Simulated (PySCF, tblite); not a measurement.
# C21H42Cl14Si14: electronic excitations, NMR shifts, part 2 of 3

tblite 0.8.0 and PySCF 2.14.0. Atoms count from 0.

## (3) Electronic excitations: TDDFT PBE/def2-SVP

Job settings and geometry (Å):

```
{"job": {"kind": "uv", "basis": "def2-SVP", "grid": 1, "kgrid": 0, "vcut": null, "nstates": 6, "ntriplets": 2, "tda": false, "delta": ["ip_vertical"], "pop": true, "xc": "PBE"}, "charge": 0, "multiplicity": 1}
Si     0.161937     0.082055    -4.772453
Si    -0.558025    -2.571933    -2.722588
Si    -3.382000    -1.002565    -1.658639
Si    -2.086173     1.858970    -2.799717
Si     0.617692     3.381008    -1.669918
Si     2.629814     0.925175    -2.626991
Si     2.519981    -2.242516    -1.561424
Si     2.431974    -2.507569     1.693530
Si    -0.687280    -2.662128     2.814736
Si    -3.344420    -0.998388     1.652249
Si     0.927415     3.223954     1.564936
Si     2.736462     0.675168     2.664241
Si     0.138972     0.090668     4.776499
Si    -1.883380     1.872861     2.683226
C     -1.262093     1.319622    -4.433750
H     -2.081550     0.961429    -5.060800
H     -0.939443     2.250766    -4.905399
C     -0.214892    -1.756694    -4.406857
H      0.631892    -2.303195    -4.827081
H     -1.059238    -2.013703    -5.048585
C      1.952856     0.634265    -4.379076
H      2.099602     1.565609    -4.928079
H      2.604198    -0.089035    -4.871020
C     -2.397763    -2.551162    -2.193235
H     -2.490078    -3.283203    -1.391076
H     -2.944565    -2.989118    -3.029022
C      0.632497    -2.022413    -1.342430
H      0.358804    -2.592670    -0.458924
H      0.437447    -0.986423    -1.096398
C     -2.306866     0.553495    -1.426663
H     -1.339575     0.219957    -1.071045
H     -2.748002     1.097130    -0.594213
C     -4.281156    -1.325172     0.008022
H     -4.614049    -2.363548     0.013252
H     -5.196991    -0.733804     0.019653
C     -1.253438     3.406544    -2.043523
H     -1.793166     3.663183    -1.132729
H     -1.440206     4.237592    -2.722746
C      1.223943     1.574774    -1.527269
H      0.368201     0.940124    -1.724568
H      1.504647     1.408284    -0.493358
C      0.984978     4.292313    -0.025009
H      0.278887     5.115636     0.075537
H      1.966666     4.759153    -0.091164
C      3.465593    -0.609384    -1.855585
H      3.905106    -0.297860    -0.908340
H      4.318087    -0.851150    -2.490449
C      3.197560    -3.072300     0.029994
H      4.274521    -2.911535     0.068612
H      3.070838    -4.151255    -0.054091
C      0.866586    -3.523449     2.098925
H      1.154064    -4.294816     2.812411
H      0.559522    -4.070636     1.208572
C      1.970110    -0.661562     1.551039
H      0.900592    -0.610719     1.712947
H      2.144516    -0.365565     0.521806
C     -1.585584    -1.704470     1.428238
H     -1.653015    -2.404866     0.597711
H     -0.959548    -0.895601     1.071818
C     -0.299889    -1.745642     4.444009
H      0.512083    -2.314022     4.902900
H     -1.161981    -1.930850     5.088547
C     -3.399244     0.859084     2.101357
H     -4.146261     0.965642     2.888288
H     -3.824779     1.391394     1.251030
C     -0.510456     1.976985     1.371362
H     -0.078304     0.992322     1.252070
H     -0.997716     2.204353     0.427915
C      2.620990     2.375239     1.800511
H      3.247914     3.065337     2.365317
H      3.105117     2.289988     0.828139
C      1.922822     0.673105     4.385303
H      1.997634     1.689642     4.774917
H      2.567904     0.075892     5.031972
C     -1.250527     1.352781     4.400509
H     -0.936841     2.273874     4.895413
H     -2.120034     1.013916     4.966167
Cl     0.198649     0.087609    -6.838406
Cl    -0.219219    -4.578032    -2.960802
Cl    -4.792582    -0.719666    -3.094450
Cl    -3.959342     2.506767    -3.289331
Cl     1.501985     4.340810    -3.225733
Cl     4.125007     2.310860    -2.666874
Cl     2.941939    -3.413133    -3.167956
Cl     3.736606    -2.848030     3.209914
Cl    -1.904494    -4.225398     3.311169
Cl    -4.334253    -1.951503     3.149740
Cl     0.676851     4.401307     3.200676
Cl     4.736648     0.335408     2.839105
Cl     0.161294     0.116317     6.843596
Cl    -2.647738     3.764440     2.829410
```

Method: TDDFT PBE/def2-SVP, vertical, gas phase, core orbitals frozen in the response.

The log of the run:

```text
start: PBE on a coarse grid of 86916 points
cycle   1  E = -11310.0111616064  dE =  5.021e+00  |g| = 1.927e+00  |ddm| = 1.102e+01
cycle   2  E = -11309.1008449935  dE =  9.103e-01  |g| = 2.593e+00  |ddm| = 5.567e+00
cycle   3  E = -11310.9829436031  dE = -1.882e+00  |g| = 2.027e-01  |ddm| = 3.300e+00
cycle   4  E = -11310.9919787269  dE = -9.035e-03  |g| = 9.700e-02  |ddm| = 4.188e-01
cycle   5  E = -11310.9943183677  dE = -2.340e-03  |g| = 3.461e-02  |ddm| = 1.713e-01
cycle   6  E = -11310.9946475352  dE = -3.292e-04  |g| = 5.371e-03  |ddm| = 5.055e-02
final grid: 343357 points
cycle   7  E = -11312.6685056838  dE = -5.684e-04  |g| = 3.465e-02  |ddm| = 2.840e-01
cycle   8  E = -11312.6680800791  dE =  4.256e-04  |g| = 5.257e-02  |ddm| = 1.081e-01
cycle   9  E = -11312.6688294283  dE = -7.493e-04  |g| = 5.614e-03  |ddm| = 6.646e-02
cycle  10  E = -11312.6688430489  dE = -1.362e-05  |g| = 1.136e-03  |ddm| = 1.010e-02
cycle  11  E = -11312.6688468261  dE = -3.777e-06  |g| = 5.188e-04  |ddm| = 2.380e-03
cycle  12  E = -11312.6688402125  dE =  6.614e-06  |g| = 1.909e-04  |ddm| = 9.917e-04
cycle  13  E = -11312.6688377092  dE =  2.503e-06  |g| = 4.553e-05  |ddm| = 3.374e-04
converged SCF energy = -11312.6688377092

Static polarisability (au): isotropic 636.608, principal 607.730 619.677 682.417

Singlet excitations
state   eV       nm        f      main configurations
  1   5.5430    223.7   0.00004   H->L 1.00
  2   5.6091    221.0   0.00012   H-1->L 0.98
  3   5.6324    220.1   0.00143   H-2->L 0.98
  4   5.6520    219.4   0.00013   H->L+1 0.98
  5   5.7011    217.5   0.00004   H-3->L 0.95
  6   5.7176    216.8   0.00067   H-1->L+1 0.96

Triplet excitations (Tamm-Dancoff, eV): 5.5219 5.5830
```

It took 78 s on 8 threads of AMD EPYC 9R45, shared host; peak memory 6.7 GiB.

Warnings kept with the result: ip_vertical: open-shell SCF did not converge.

Frontier orbitals and where they lie:

| orbital | eV | atoms |
| --- | --- | --- |
| HOMO−4 | -6.96 | Cl89 15 %, Cl77 11 %, Cl88 7 % |
| HOMO−3 | -6.89 | Cl88 10 %, Cl82 8 %, C68 7 % |
| HOMO−2 | -6.81 | Cl90 10 %, Cl78 10 %, Cl86 8 % |
| HOMO−1 | -6.79 | Cl85 11 %, Cl80 8 %, C50 6 % |
| HOMO | -6.73 | Cl80 9 %, Cl85 8 %, C35 7 % |
| LUMO | -1.20 | Si0 12 %, Si12 9 %, Si1 6 % |
| LUMO+1 | -1.09 | Si12 14 %, Si0 11 %, Si13 5 % |
| LUMO+2 | -0.75 | Si6 10 %, Si10 9 %, Si7 8 % |
| LUMO+3 | -0.68 | Si4 11 %, Si6 10 %, Si7 9 % |

Leading natural transition orbitals of singlet state 3: the hole lies on Cl78, Cl90 about 11 % each; C32, C62 about 8 % each; Cl79, Cl86 about 7 % each; the particle on Si0, Si12 about 6 % each.

Leading natural transition orbitals of singlet state 1: the hole lies on Cl80, Cl85 about 9 % each; C35, C50 about 6 % each; the particle on Si0, Si12 about 6 % each.

Ground-state properties from the same run:

| property | computed |
| --- | --- |
| dipole moment (D) | 0.35 |
| polarisability (Å³) | 94.34 |
| HOMO–LUMO gap (eV) | 5.53 |
| −ε(HOMO) (eV) | 6.73 |

Orbitals, density, ELF and potential are computed afterwards from the orbital file.

Frontier orbitals at PBE/def2-SVP, with the share of their density that lies nearest to each atom:

| orbital | energy (eV) | lies on |
| --- | --- | --- |
| HOMO | -6.73 | Cl80, Cl85 about 9 % each; C35, C50 about 6 % each |
| LUMO | -1.20 | Si0, Si12 about 6 % each |

ELF in a plane through or near 11 of the atoms.

Ten even steps from '0' (0.00) to '9' (0.99):
```
0000000000000000000000000000
0000000000000000000000000000
0000000012100560046300000000
0000000267501992287840000000
0000000588636655482760000000
0000000365341872347740000000
0000000001221212121000000000
0000000000255003310000000000
0014302310169515100000044100
0048735870016201000422688500
0058842530695048100322855610
0015400210686500000573488500
0000017412818910222576033100
0000059402564415783399200000
0000000046510099561024000000
0000000387871098461000000000
0000000278861000000000000000
0000000012210000000000000000
0000000000000000000000000000
0000000000000000000000000000
```
The map spans 18.9 Å across and 15.7 Å up, centred on the molecule. Atoms in the plane (x, y in Å): Si2 (1.7, 3.4), Si9 (-1.6, 3.4), H22 (4.8, -2.7), H34 (0.1, 5.2), H45 (0.8, -3.9), C53 (-1.6, -1.9), H54 (-1.8, -0.8), H55 (-0.6, -2.1), H58 (-1.1, 1.0), Cl77 (6.8, -0.3), Cl79 (3.2, 4.8).

log10 of the density (e/Å³) in the same plane.

Values, 10 rows by 14 columns:
```
-4.0 -4.0 -4.0 -4.0 -4.0 -4.0 -4.0 -4.0 -4.0 -4.0 -4.0 -4.0 -4.0 -4.0
-4.0 -4.0 -4.0 -4.0 -2.1 -2.1 -2.2 -1.5 -1.9 -1.0 -2.1 -4.0 -4.0 -4.0
-4.0 -4.0 -4.0 -2.7 -0.5 -0.4 -0.5  0.1 -0.5  1.4 -0.9 -4.0 -4.0 -4.0
-4.0 -4.0 -3.8 -2.7 -1.7 -0.6 -0.4 -0.9  0.0 -1.2 -2.3 -3.1 -4.0 -4.0
-4.0 -2.1 -1.3 -0.9 -1.1 -1.2 -0.1 -1.4 -1.1 -1.7 -1.2 -1.5 -1.4 -3.3
-4.0 -1.2 -0.3 -0.6 -0.8 -0.9 -0.9 -1.1 -1.1 -1.4  0.8  0.0  0.6 -1.9
-4.0 -3.2 -2.2 -0.9 -1.0 -0.1  0.2 -1.2 -0.9 -0.9 -0.1 -1.4 -1.6 -3.4
-4.0 -4.0 -3.7 -2.2 -0.9 -0.5 -1.8 -0.5  0.1 -1.0 -1.6 -2.6 -4.0 -4.0
-4.0 -4.0 -4.0 -3.2 -0.8 -0.4 -2.1 -2.4 -2.0 -2.3 -3.8 -4.0 -4.0 -4.0
-4.0 -4.0 -4.0 -4.0 -3.3 -3.0 -4.0 -4.0 -4.0 -4.0 -4.0 -4.0 -4.0 -4.0
```
The map spans 18.9 Å across and 15.7 Å up, centred on the molecule. Atoms in the plane (x, y in Å): Si2 (1.7, 3.4), Si9 (-1.6, 3.4), H22 (4.8, -2.7), H34 (0.1, 5.2), H45 (0.8, -3.9), C53 (-1.6, -1.9), H54 (-1.8, -0.8), H55 (-0.6, -2.1), H58 (-1.1, 1.0), Cl77 (6.8, -0.3), Cl79 (3.2, 4.8).

On the surface of density 0.002 e/bohr³ the electrostatic potential runs from -0.47 V near Cl85 to 1.35 V near H57.

(Part 2 of 3 ends here.)
